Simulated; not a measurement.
# FePt3: the cost of one run

Computed with an electronic-structure code (DFT PBE, scalar-relativistic, plane waves, PAW, unless a step's input says otherwise).

2 further runs of the same task are left out: 2 set aside as unsound or not needed.

### 1 Starting point

Symmetry: Pm-3m, No. 221, cubic system. The conventional cell has a = 3.912 Å, b = 3.912 Å, c = 3.912 Å, α = 90.00°, β = 90.00°, γ = 90.00°. Fe (site symmetry m-3m) has 12 Pt at 2.77 Å as nearest neighbours. Pt (site symmetry 4/mmm) is surrounded by 4 Fe at 2.77 Å and 8 Pt at 2.77 Å.

Coordinates:

```
Fe Pt
1.0
     3.91207    0.00000    0.00000
     0.00000    3.91207    0.00000
     0.00000    0.00000    3.91207
Fe Pt
1 3
Direct
  0.00000 0.00000 0.00000
  0.00000 0.50000 0.50000
  0.50000 0.00000 0.50000
  0.50000 0.50000 0.00000
```

This cell was relaxed beforehand with the same method: volume 14.97 Å³/atom, gap on the mesh none (metal), site moments up to 3.3 μB.

### 2 The reference: the undisturbed cell on the scan's mesh

input.yaml reads:

```yaml
crystal:
  lattice:
    - [3.912074325, 0.0, 0.0]
    - [0.0, 3.912074325, 0.0]
    - [0.0, 0.0, 3.912074325]
  atoms:
    - { symbol: Fe, position: [0.0, 0.0, 0.0], spin: 3.66 }
    - { symbol: Pt, position: [0.0, 0.5, 0.5], spin: 0.43 }
    - { symbol: Pt, position: [0.5, 0.0, 0.5], spin: 0.43 }
    - { symbol: Pt, position: [0.5, 0.5, 0.0], spin: 0.43 }
basis:
  ecutwfc: 420
kpoints:
  mp_grid: { grid: [12, 12, 12] }
hamiltonian:
  xc: pbe
scf:
  occupations: { method: gaussian, width: 0.15 }
output:
  forces: true
  stress: true
  eigenvalues: true
  populations: true
  write_density: true
  write_potential: true
  elf: true
  volumetric_format: npy
magnetization:
  spin_polarized: true
```

Command:

```bash
> dft run input.yaml --threads 1 --pin off --max-ram 2560MiB --backend cpu --events-out ev --progress --plain --runs-dir out
```

**Question.** How long does this run take on 1 thread of Arm Neoverse V1, shared host, and how much memory does it need?

About 41 s, with a peak of 0.57 GiB.
